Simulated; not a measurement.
# MoS: a scan of the volume, part 2 of 2

The task, for MoS: follow energy and moments against volume.

DFT r2SCAN+U, scalar-relativistic, plane waves, PAW. The steps go on from the part before.

### 4 V/V0 = 0.92, start: antiferromagnetic, doubled cell, propagation vector (0, 1/2, 1/2)

Input file input.yaml:

```yaml
crystal:
  lattice:
    - [0.0, 2.6590009725, 2.6590009725]
    - [5.3180019449, 2.6590009725, 2.6590009725]
    - [5.3180019449, 5.3180019449, 0.0]
  atoms:
    - { symbol: Mo, position: [0.0, 1.0, 0.0], spin: 2.0 }
    - { symbol: S, position: [0.5, 0.5, 0.0] }
    - { symbol: Mo, position: [0.0, 1.0, 0.5], spin: -2.0 }
    - { symbol: S, position: [0.5, 0.5, 0.5] }
basis:
  ecutwfc: 500
kpoints:
  mp_grid: { grid: [14, 14, 7] }
hamiltonian:
  xc: r2scan
  hubbard: { sites: [{ species: Mo, l: d, u_eff: 4.38 }] }
scf:
  occupations: { method: gaussian, width: 0.1 }
output:
  forces: true
  stress: true
  eigenvalues: true
  populations: true
magnetization:
  spin_polarized: true
```

Launch:

```
$ dft run input.yaml --threads 1 --pin off --max-ram 2560MiB --backend cpu --events-out ev --progress --plain --runs-dir out
```

What it wrote:

```text
Warning: RAYON_NUM_THREADS=1 ignored (pool sized by the plan → 1); use --threads N
basis.fft_grid_basis auto: the FFT boxes are laid along the combinations [[1, 0, 0], [0, 1, -1], [-1, 1, 0]] of the cell's own vectors, 3.760, 3.760 and 5.318 Å long. The dense box has 30×30×40 points. Along the cell's own vectors, as sized, it would have 30×48×60, 2.40 times as many. basis.fft_grid_basis: typed keeps the cell's own vectors: state it where this run's energies or levels are differenced outside the engine with another run's, or held beside a run that keeps those vectors.
Mo: projections on atomic orbitals take those of the free atom [Ar 3d10] 4s2 4p6 4d5 5s1, of charge +0.00 (hamiltonian.pseudopotentials.projection_atoms); the dataset's partial waves leave at most 6.0e-6 of an orbital's norm unspanned inside its sphere
S: projections on atomic orbitals take those of the free atom [Ne] 3s2 3p4, of charge +0.00 (hamiltonian.pseudopotentials.projection_atoms); the dataset's partial waves leave at most 1.6e-7 of an orbital's norm unspanned inside its sphere
Engine: dft, x86_64-unknown-linux-gnu
Pseudopotentials: kind: paw
Pseudopotential: Mo, paw, valence charge 14, recommended cutoff 500 eV (meta_gga), Mo.paw
Pseudopotential: S, paw, valence charge 6, recommended cutoff 500 eV (meta_gga), S.paw
Functional definition: r2SCAN
  parameter k0 = 0.174
  parameter k1 = 0.065
  parameter a1 = 4.9479
  exchange = r2scan_x(k0 = k0, k1 = k1, a1 = a1)
  correlation = r2scan_c
Crystal: 4 atoms, lattice volume = 75.200 Å³
Basis set: ecut = 500 eV, 1923 PW (Γ), FFT grids on a1, a2−a3, −a1+a2, exchange–correlation on 120×120×160 points (64 copies of the dense FFT grid, shifted against one another)
Bands: 27, of which v1, the nominal top of the filled ones, is band 20 counted from 1 (19 counted from 0)
Symmetry: 16 space group operations
Space group: P4/mmm (ITA 123), of the structure as read, at distance tolerance 4.2e-5 Å
Magnetic group: BNS 123.350 (UNI 1010), of the structure as read, at distance tolerance 4.2e-5 Å
k-points: 144 of 1372
Non-local potential: Mo, projectors of the file, l = 0: 3, l = 1: 2, l = 2: 2, l = 3: 1
Non-local potential: S, projectors of the file, l = 0: 2, l = 1: 2, l = 2: 2
PAW form: soft (Blöchl's): semilocal exchange-correlation on the pseudo side does not see the compensation charge
PAW frozen core: Mo, regenerated for the run's functional (the file was generated under x = pbe(κ = 0.804, μ = 0.2195149727645171), c = pbe(β = 0.06672455060314922))
PAW frozen core: S, regenerated for the run's functional (the file was generated under x = pbe(κ = 0.804, μ = 0.2195149727645171), c = pbe(β = 0.06672455060314922))
PAW one-centre angular grid: Mo, 590 points (default); XC on 160 Gauss nodes
PAW one-centre angular grid: S, 302 points (default); XC on 160 Gauss nodes
Initial density: superposition of atomic densities (chi_scale 0.1, normalization cell)
Starting moments: Σ|m| = 4 μB on 2 of 4 sites
Starting magnetic order: antiferromagnet; a translation exchanges its spin sublattices: spin-degenerate at every k-point
Initial wavefunctions: pseudopotential atomic-orbital guess
Functional: x = r2scan, c = r2scan; τ floored in thin density (d = 2e-4 eV/Å³)
SCF iter   1: F=—  HF=-11738.810151 eV  |F-HF|=—  |Δ(HF+E_count)|=         —  Δρ=4.49e-2 (↑4.49e-2 ↓4.49e-2)  dr2=4.50e0  dr2_τ=1.76e-1  dr2_m=8.14e-1  M=0.000 μB ∫|m|=6.442 μB  β_m=1.00  ethr=3.10e-3  ⟨swp⟩=5.1  Hψ=15769  notcnv=0
preconditioner: auto → Kerker (q_TF=auto, 2.456 Å⁻¹)  [metal: Δε(μ)=0.002 eV  Ē_g=8.495 eV  σ=0.100 eV  W_gap=0.01  n_scr=20 (ndim 8)  ℏωp=21.0 eV  f_vac=0.000  D(μ)=1.96/eV (n_scr^D=14)]
spin=Collinear: Kerker preconditioning applied to the charge; magnetization (m = ρ↑ − ρ↓) channel mixes plain (no charge-response kernel on spin).
SCF iter   2: F=—  HF=-11741.062969 eV  |F-HF|=—  |Δ(HF+E_count)|=    2.25e0  Δρ=2.21e-2 (↑2.21e-2 ↓2.21e-2)  dr2=1.70e0  dr2_τ=1.89e-2  dr2_m=1.15e-1  M=0.000 μB ∫|m|=7.502 μB  β_m=1.00  ethr=3.10e-3  ⟨swp⟩=2.1  Hψ=8570  notcnv=0  defer=230  κ⁻¹=1.0e0(r=1)
SCF iter   3: F=—  HF=-11741.372259 eV  |F-HF|=—  |Δ(HF+E_count)|=   3.09e-1  Δρ=9.06e-3 (↑9.06e-3 ↓9.06e-3)  dr2=1.15e-1  dr2_τ=1.50e-2  dr2_m=2.60e-2  M=0.000 μB ∫|m|=7.870 μB  β_m=1.00  ethr=3.10e-3  ⟨swp⟩=2.4  Hψ=7429  notcnv=0  defer=227  κ⁻¹=1.9e-2(r=2)
SCF iter   4: F=—  HF=-11741.698841 eV  |F-HF|=—  |Δ(HF+E_count)|=   3.27e-1  Δρ=4.82e-3 (↑4.82e-3 ↓4.82e-3)  dr2=3.74e-2  dr2_τ=1.74e-3  dr2_m=3.22e-3  M=0.000 μB ∫|m|=7.999 μB  β_m=1.00  ethr=2.88e-4  ⟨swp⟩=2.7  Hψ=7508  notcnv=0  defer=232  κ⁻¹=2.5e-3(r=3)
SCF iter   5: F=—  HF=-11741.877217 eV  |F-HF|=—  |Δ(HF+E_count)|=   1.78e-1  Δρ=1.11e-3 (↑1.11e-3 ↓1.11e-3)  dr2=1.66e-3  dr2_τ=2.81e-4  dr2_m=2.88e-4  M=0.000 μB ∫|m|=8.045 μB  β_m=0.30  ethr=9.36e-5  ⟨swp⟩=2.2  Hψ=7257  notcnv=0  defer=235
Mixer restart at iter 5: flushing history
spin-set hold released at iteration 5 (site moments contracting): the magnetisation degrees of freedom join the quasi-Newton model from the next iteration; the mixer history was flushed
SCF iter   6: F=—  HF=-11741.975022 eV  |F-HF|=—  |Δ(HF+E_count)|=   9.78e-2  Δρ=1.06e-3 (↑1.06e-3 ↓1.06e-3)  dr2=1.37e-3  dr2_τ=3.06e-5  dr2_m=4.14e-4  M=0.000 μB ∫|m|=8.074 μB  β_m=0.30  ethr=4.16e-6  ⟨swp⟩=2.0  Hψ=6550  notcnv=0  defer=235  κ⁻¹=1.0e0(r=1)
SCF iter   7: F=—  HF=-11742.077966 eV  |F-HF|=—  |Δ(HF+E_count)|=   1.03e-1  Δρ=1.03e-3 (↑1.03e-3 ↓1.03e-3)  dr2=9.67e-4  dr2_τ=1.01e-5  dr2_m=5.74e-4  M=0.000 μB ∫|m|=8.146 μB  β_m=0.30  ethr=3.42e-6  ⟨swp⟩=2.6  Hψ=7651  notcnv=0  defer=235  κ⁻¹=3.0e-3(r=2)
SCF iter   8: F=—  HF=-11742.078529 eV  |F-HF|=—  |Δ(HF+E_count)|=   5.63e-4  Δρ=6.83e-4 (↑6.83e-4 ↓6.83e-4)  dr2=5.02e-4  dr2_τ=3.13e-6  dr2_m=2.45e-4  M=0.000 μB ∫|m|=8.153 μB  β_m=0.30  ethr=2.42e-6  ⟨swp⟩=1.3  Hψ=4967  notcnv=0  defer=230  κ⁻¹=1.6e-3(r=3)
SCF iter   9: F=—  HF=-11742.079010 eV  |F-HF|=—  |Δ(HF+E_count)|=   4.81e-4  Δρ=1.99e-4 (↑1.99e-4 ↓1.99e-4)  dr2=4.26e-5  dr2_τ=7.84e-7  dr2_m=1.67e-5  M=0.000 μB ∫|m|=8.166 μB  β_m=0.30  ethr=1.25e-6  ⟨swp⟩=2.0  Hψ=6466  notcnv=0  defer=230  κ⁻¹=2.8e-5(r=4)
SCF iter  10: F=—  HF=-11742.079042 eV  |F-HF|=—  |Δ(HF+E_count)|=   3.20e-5  Δρ=8.93e-5 (↑8.93e-5 ↓8.93e-5)  dr2=1.00e-5  dr2_τ=1.74e-7  dr2_m=3.11e-6  M=0.000 μB ∫|m|=8.168 μB  β_m=0.30  ethr=1.06e-7  ⟨swp⟩=2.1  Hψ=5392  notcnv=0  defer=230  κ⁻¹=1.6e-5(r=5)
SCF iter  11: F=—  HF=-11742.079051 eV  |F-HF|=—  |Δ(HF+E_count)|=   8.43e-6  Δρ=2.46e-5 (↑2.46e-5 ↓2.46e-5)  dr2=9.73e-7  dr2_τ=2.38e-8  dr2_m=1.20e-7  M=0.000 μB ∫|m|=8.170 μB  β_m=0.30  ethr=2.51e-8  ⟨swp⟩=2.0  Hψ=6051  notcnv=0  defer=230  κ⁻¹=1.1e-6(r=6)
SCF iter  12: F=—  HF=-11742.079052 eV  |F-HF|=—  |Δ(HF+E_count)|=   1.77e-6  Δρ=8.61e-6 (↑8.61e-6 ↓8.61e-6)  dr2=1.22e-7  dr2_τ=7.63e-9  dr2_m=2.00e-8  M=0.000 μB ∫|m|=8.170 μB  β_m=0.30  ethr=2.43e-9  ⟨swp⟩=2.0  Hψ=6502  notcnv=0  defer=230  κ⁻¹=3.2e-7(r=7)
SCF iter  13: F=-11742.079052 eV  HF=-11742.079052 eV  |F-HF|=3.85e-8  |Δ(HF+E_count)|=   1.51e-7  Δρ=4.82e-6 (↑4.82e-6 ↓4.82e-6)  dr2=1.32e-8  dr2_τ=4.24e-10  dr2_m=1.01e-8  M=0.000 μB ∫|m|=8.170 μB  ethr=2.50e-10  ⟨swp⟩=9.9  Hψ=16487  notcnv=0
SCF 1 converged in 13 iterations: F = -11742.079052 eV  dr2 = 1.32e-8
this state was not tested for a lower state beside it, because the mixer in use, unlike msr1, does not test its closes by its own steps (another_mixer; see scf.mixing.algorithm and scf.lower_state_search)
SCF converged after 13 iterations
Magnetization: 0.0000 μB (20.0000 up, 20.0000 down)
Absolute magnetization: 8.1662 μB (∫|ρ↑−ρ↓|, with the PAW one-centre terms)
Spin contamination: 4.0441 ħ² per cell (⟨S²⟩ above its minimum at these occupations)
Per-site moments (μB) at R_I (Å): [(3.0591686461889753, 1.096837901135625), (0.025741080028078258, 1.096837901135625), (-3.059168646188975, 1.096837901135625), (-0.025741080028078192, 1.096837901135625)]
Free energy (F): -11742.079052 eV
Harris-Foulkes:  -11742.079052 eV  (|F-HF|=3.85e-8)
Internal energy: -11742.073741 eV  (E = F + TS)
E sigma→0 (E₀):  -11742.076397 eV
Entropy (-TS):   -0.005311 eV (-1.328 meV/atom)
Fermi energy:    12.786373 eV
--- Per-component energies (eV) ---
  E_band       = -314.752639
  E_kinetic    = 1101.476305
  E_local      = -2457.953218  (includes V_loc(G=0)·N_el)
  E_nonlocal   = 353.444641
  E_hartree    = 834.050932
  E_xc         = -541.176812
  E_vxc        = -702.343446  (∫ρ·V_xc dr)
  E_hubbard    = 3.774121  (on-site DFT+U / exact-exchange correction)
  E_vhub       = -13.872521  (the Hubbard potential's part of the band-sum identity)
  E_paw        = -7659.145789  (= ΣΔE_a)
  E_vpaw       = -306.860999  (= ΣTr[D̂ρ^β])
  E_aug_tail   = 0.000014  (compensation charges beyond the density's cutoff)
  E_vtau       = 43.254067  (kinetic-family band-sum trace: ∫τ·v_τ [+ j·A + Jᵃ·Aᵃ] dr)
  E_ewald      = -3375.881994
  E_core_change = -0.661941  (= ΣΔE_core)
  E_smearing   = -0.005311  (= −TS)
  E_closure    = -0.000000  (closes the sum)
  Σ components = -11742.079052   (vs F -11742.079052, Δ=0.00e0)
--- Forces (eV/Å), atoms counted from 1 ---
  atom   1  Mo    -0.00000000    -0.00000000     0.00000000
  atom   2  S     -0.00000000     0.00000000     0.00000000
  atom   3  Mo     0.00000000     0.00000000     0.00000000
  atom   4  S     -0.00000000     0.00000000     0.00000000
  max |Σ_I F_I| component: 3.54e-29 eV/Å
--- Stress (GPa, compression-positive) ---
        5.222157       0.000000       0.000000
        0.000000       5.733957      -0.000000
        0.000000      -0.000000       5.733957
  P = ⅓ Tr σ = 5.5634 GPa (55.634 kbar)
--- Band table (eV; the first three rows and the last of 288) ---
  k-point 0 ↑: bands = ["-51.2734", "-48.4287", "-24.8772", "-24.8627", "-24.8627", "-21.6062", "-21.6062", "-21.5897", "-2.6145", "-1.6305", "6.9517", "7.1459", "8.6846", "8.6846", "8.9495", "8.9495", "10.0763", "10.1277", "10.1277", "10.1467", "10.6828", "14.2808", "14.7141", "15.1432", "16.2358", "16.6611", "16.6611"]
  k-point 1 ↑: bands = ["-51.2730", "-48.4285", "-24.8761", "-24.8715", "-24.8617", "-21.6155", "-21.6050", "-21.5896", "-2.4773", "-1.5639", "6.8510", "6.9214", "8.3006", "8.6193", "8.7096", "8.7197", "9.2670", "9.2953", "10.3341", "11.1152", "11.6897", "14.7313", "15.4751", "15.6971", "16.2659", "16.6119", "16.6418"]
  k-point 2 ↑: bands = ["-51.2730", "-48.4271", "-24.8906", "-24.8737", "-24.8594", "-21.6371", "-21.6023", "-21.5894", "-2.1221", "-1.4313", "6.1644", "6.6445", "7.4366", "7.7969", "8.5109", "8.8007", "8.8321", "9.2332", "10.7100", "11.4199", "13.5746", "15.7183", "16.0105", "16.5280", "16.5905", "17.0864", "17.1779"]
  k-point 143 ↓: bands = ["-51.2680", "-48.4259", "-24.8997", "-24.8997", "-24.8702", "-21.6452", "-21.6452", "-21.5834", "-1.7198", "-1.4997", "6.9430", "6.9430", "7.8082", "7.8082", "8.9128", "8.9561", "8.9561", "9.0261", "9.7232", "10.7148", "11.8977", "14.7519", "15.9334", "15.9334", "16.1150", "16.8636", "17.0833"]
Occupation matrices written to <dir>
--- Löwdin populations: 4 sites ---
  site symbol       q [e]    m [muB]
     0     Mo     13.3843     3.9876
     1      S      6.5206     0.0617
     2     Mo     13.3843    -3.9876
     3      S      6.5206    -0.0617
  spilling = 0.004753 (of n_electrons = 40.000000)
```

Run time: 1.8 min. Hardware: 1 thread of Intel Xeon at 2.50GHz (Skylake/Cascade Lake), shared host; peak memory 1.1 GiB.

Result: -2935.5191 eV/atom at zero smearing, pressure 5.56 GPa and no gap on the mesh. Site moments in spheres: Mo +3.06, Mo -3.06 μB; cell moment 0.00 μB. The log warns that the count of filled bands differs between k-points; that the state wasn't tested for a lower one.

### 5 V/V0 = 1.1, start: antiferromagnetic, doubled cell, propagation vector (0, 1/2, 1/2)

Edit input.yaml of step 4 so:

```diff
@@ -2,5 +2,5 @@
   lattice:
-    - [0.0, 2.6590009725, 2.6590009725]
-    - [5.3180019449, 2.6590009725, 2.6590009725]
-    - [5.3180019449, 5.3180019449, 0.0]
+    - [0.0, 2.8221934664, 2.8221934664]
+    - [5.6443869328, 2.8221934664, 2.8221934664]
+    - [5.6443869328, 5.6443869328, 0.0]
   atoms:
@@ -24,2 +24,6 @@
   populations: true
+  write_density: true
+  write_potential: true
+  elf: true
+  volumetric_format: npy
 magnetization:
```

Launch:

```
$ dft run input.yaml --threads 1 --pin off --max-ram 2560MiB --backend cpu --events-out ev --progress --plain --runs-dir out
```

What it wrote:

```text
Warning: RAYON_NUM_THREADS=1 ignored (pool sized by the plan → 1); use --threads N
Mo: projections on atomic orbitals take those of the free atom [Ar 3d10] 4s2 4p6 4d5 5s1, of charge +0.00 (hamiltonian.pseudopotentials.projection_atoms); the dataset's partial waves leave at most 6.0e-6 of an orbital's norm unspanned inside its sphere
S: projections on atomic orbitals take those of the free atom [Ne] 3s2 3p4, of charge +0.00 (hamiltonian.pseudopotentials.projection_atoms); the dataset's partial waves leave at most 1.6e-7 of an orbital's norm unspanned inside its sphere
[... 10 set-up lines as earlier in the session ...]
Crystal: 4 atoms, lattice volume = 89.913 Å³
Basis set: ecut = 500 eV, 2277 PW (Γ), exchange–correlation on 120×216×240 points (64 copies of the dense FFT grid, shifted against one another)
Bands: 27, of which v1, the nominal top of the filled ones, is band 20 counted from 1 (19 counted from 0)
[... 1 set-up line as earlier in the session ...]
Space group: P4/mmm (ITA 123), of the structure as read, at distance tolerance 4.5e-5 Å
Magnetic group: BNS 123.350 (UNI 1010), of the structure as read, at distance tolerance 4.5e-5 Å
k-points: 144 of 1372
[... 8 set-up lines as earlier in the session ...]
Starting moments: Σ|m| = 4 μB on 2 of 4 sites
Starting magnetic order: antiferromagnet; a translation exchanges its spin sublattices: spin-degenerate at every k-point
[... 2 set-up lines as earlier in the session ...]
SCF iter   1: F=—  HF=-11737.945018 eV  |F-HF|=—  |Δ(HF+E_count)|=         —  Δρ=4.53e-2 (↑4.53e-2 ↓4.53e-2)  dr2=5.17e0  dr2_τ=2.33e-1  dr2_m=1.12e0  M=0.000 μB ∫|m|=7.289 μB  β_m=1.00  ethr=3.10e-3  ⟨swp⟩=5.1  Hψ=15758  notcnv=0
preconditioner: auto → Kerker (q_TF=auto, 2.384 Å⁻¹)  [metal: Δε(μ)=0.007 eV  Ē_g=7.760 eV  σ=0.100 eV  W_gap=0.04  n_scr=20 (ndim 8)  ℏωp=19.2 eV  f_vac=0.000  D(μ)=1.73/eV (n_scr^D=6)]
spin=Collinear: Kerker preconditioning applied to the charge; magnetization (m = ρ↑ − ρ↓) channel mixes plain (no charge-response kernel on spin).
SCF iter   2: F=—  HF=-11740.818911 eV  |F-HF|=—  |Δ(HF+E_count)|=    2.87e0  Δρ=1.86e-2 (↑1.86e-2 ↓1.86e-2)  dr2=1.91e0  dr2_τ=1.34e-2  dr2_m=6.12e-2  M=0.000 μB ∫|m|=8.040 μB  β_m=1.00  ethr=3.10e-3  ⟨swp⟩=2.6  Hψ=8680  notcnv=0  defer=242  κ⁻¹=1.0e0(r=1)
SCF iter   3: F=—  HF=-11741.136054 eV  |F-HF|=—  |Δ(HF+E_count)|=   3.17e-1  Δρ=8.37e-3 (↑8.37e-3 ↓8.37e-3)  dr2=1.10e-1  dr2_τ=1.68e-2  dr2_m=2.67e-2  M=0.000 μB ∫|m|=8.397 μB  β_m=1.00  ethr=3.10e-3  ⟨swp⟩=2.4  Hψ=7316  notcnv=0  defer=252  κ⁻¹=6.4e-3(r=2)
SCF iter   4: F=—  HF=-11741.495112 eV  |F-HF|=—  |Δ(HF+E_count)|=   3.59e-1  Δρ=4.47e-3 (↑4.47e-3 ↓4.47e-3)  dr2=3.97e-2  dr2_τ=1.69e-3  dr2_m=3.43e-3  M=0.000 μB ∫|m|=8.536 μB  β_m=1.00  ethr=2.75e-4  ⟨swp⟩=2.7  Hψ=7675  notcnv=0  defer=261  κ⁻¹=2.9e-3(r=3)
SCF iter   5: F=—  HF=-11741.683206 eV  |F-HF|=—  |Δ(HF+E_count)|=   1.88e-1  Δρ=1.07e-3 (↑1.07e-3 ↓1.07e-3)  dr2=1.59e-3  dr2_τ=3.84e-4  dr2_m=3.06e-4  M=0.000 μB ∫|m|=8.577 μB  β_m=0.30  ethr=9.92e-5  ⟨swp⟩=2.5  Hψ=7247  notcnv=0  defer=260
Mixer restart at iter 5: flushing history
spin-set hold released at iteration 5 (site moments contracting): the magnetisation degrees of freedom join the quasi-Newton model from the next iteration; the mixer history was flushed
SCF iter   6: F=—  HF=-11741.783385 eV  |F-HF|=—  |Δ(HF+E_count)|=   1.00e-1  Δρ=9.38e-4 (↑9.38e-4 ↓9.38e-4)  dr2=1.10e-3  dr2_τ=3.34e-5  dr2_m=3.68e-4  M=0.000 μB ∫|m|=8.606 μB  β_m=0.30  ethr=3.98e-6  ⟨swp⟩=2.0  Hψ=6511  notcnv=0  defer=260  κ⁻¹=1.0e0(r=1)
SCF iter   7: F=—  HF=-11741.887491 eV  |F-HF|=—  |Δ(HF+E_count)|=   1.04e-1  Δρ=9.15e-4 (↑9.15e-4 ↓9.15e-4)  dr2=1.00e-3  dr2_τ=9.79e-6  dr2_m=5.45e-4  M=0.000 μB ∫|m|=8.679 μB  β_m=0.30  ethr=2.76e-6  ⟨swp⟩=2.9  Hψ=8108  notcnv=0  defer=260  κ⁻¹=4.0e-3(r=2)
SCF iter   8: F=—  HF=-11741.888146 eV  |F-HF|=—  |Δ(HF+E_count)|=   6.55e-4  Δρ=6.34e-4 (↑6.34e-4 ↓6.34e-4)  dr2=5.34e-4  dr2_τ=3.33e-6  dr2_m=2.57e-4  M=0.000 μB ∫|m|=8.687 μB  β_m=0.30  ethr=2.50e-6  ⟨swp⟩=1.5  Hψ=5103  notcnv=0  defer=241  κ⁻¹=1.7e-3(r=3)
SCF iter   9: F=—  HF=-11741.888733 eV  |F-HF|=—  |Δ(HF+E_count)|=   5.87e-4  Δρ=2.03e-4 (↑2.03e-4 ↓2.03e-4)  dr2=4.45e-5  dr2_τ=1.07e-6  dr2_m=2.14e-5  M=0.000 μB ∫|m|=8.702 μB  β_m=0.30  ethr=1.34e-6  ⟨swp⟩=2.0  Hψ=6489  notcnv=0  defer=241  κ⁻¹=2.0e-5(r=4)
SCF iter  10: F=—  HF=-11741.888777 eV  |F-HF|=—  |Δ(HF+E_count)|=   4.41e-5  Δρ=7.06e-5 (↑7.06e-5 ↓7.06e-5)  dr2=8.58e-6  dr2_τ=1.56e-7  dr2_m=2.25e-6  M=0.000 μB ∫|m|=8.706 μB  β_m=0.30  ethr=1.11e-7  ⟨swp⟩=2.0  Hψ=5774  notcnv=0  defer=246  κ⁻¹=9.3e-6(r=5)
SCF iter  11: F=—  HF=-11741.888784 eV  |F-HF|=—  |Δ(HF+E_count)|=   6.23e-6  Δρ=2.49e-5 (↑2.49e-5 ↓2.49e-5)  dr2=1.01e-6  dr2_τ=4.21e-8  dr2_m=1.56e-7  M=0.000 μB ∫|m|=8.708 μB  β_m=0.30  ethr=2.15e-8  ⟨swp⟩=2.0  Hψ=6194  notcnv=0  defer=247  κ⁻¹=1.2e-6(r=6)
SCF iter  12: F=—  HF=-11741.888786 eV  |F-HF|=—  |Δ(HF+E_count)|=   2.61e-6  Δρ=9.07e-6 (↑9.07e-6 ↓9.07e-6)  dr2=1.51e-7  dr2_τ=6.12e-9  dr2_m=2.93e-8  M=0.000 μB ∫|m|=8.708 μB  β_m=0.30  ethr=2.51e-9  ⟨swp⟩=2.0  Hψ=6489  notcnv=0  defer=247  κ⁻¹=3.6e-7(r=7)
```

It took 2.3 min on 1 thread of Intel Xeon at 2.50GHz (Skylake/Cascade Lake), shared host.

The run hit its time limit, so its numbers aren't used.

### 6 Summary: the volume

The cell is scaled evenly at fixed fractional positions; V0 is the volume of the base cell. Start: antiferromagnetic, doubled cell, propagation vector (0, 1/2, 1/2). Site moments are spin moments in atom-centred spheres that scale with the neighbour distance.

```
V/V0  energy above the lowest (meV/atom)  pressure (GPa)  cell moment (μB)   site moments (μB)
0.80                                 219            25.2              0.00  Mo +2.79, Mo -2.79
0.86                                72.2            13.8              0.00  Mo +2.94, Mo -2.94
0.92                                0.00             5.6              0.00  Mo +3.06, Mo -3.06
```


### 7 What came out

This closing draws on all 2 parts.

| quantity | value |
| --- | --- |
| lowest point, start “antiferromagnetic, doubled cell, propagation vector (0, 1/2, 1/2)” | V/V0 = 0.92 |

In words: For the start “antiferromagnetic, doubled cell, propagation vector (0, 1/2, 1/2)” the lowest point lies at V/V0 = 0.92, at the edge of the range, so the minimum is not bracketed. The largest site moment goes from 2.79 μB at the smallest volume to 3.06 μB at the largest, growing as the bands narrow. Other magnetic orders or occupations could lie lower; they were not searched in full.
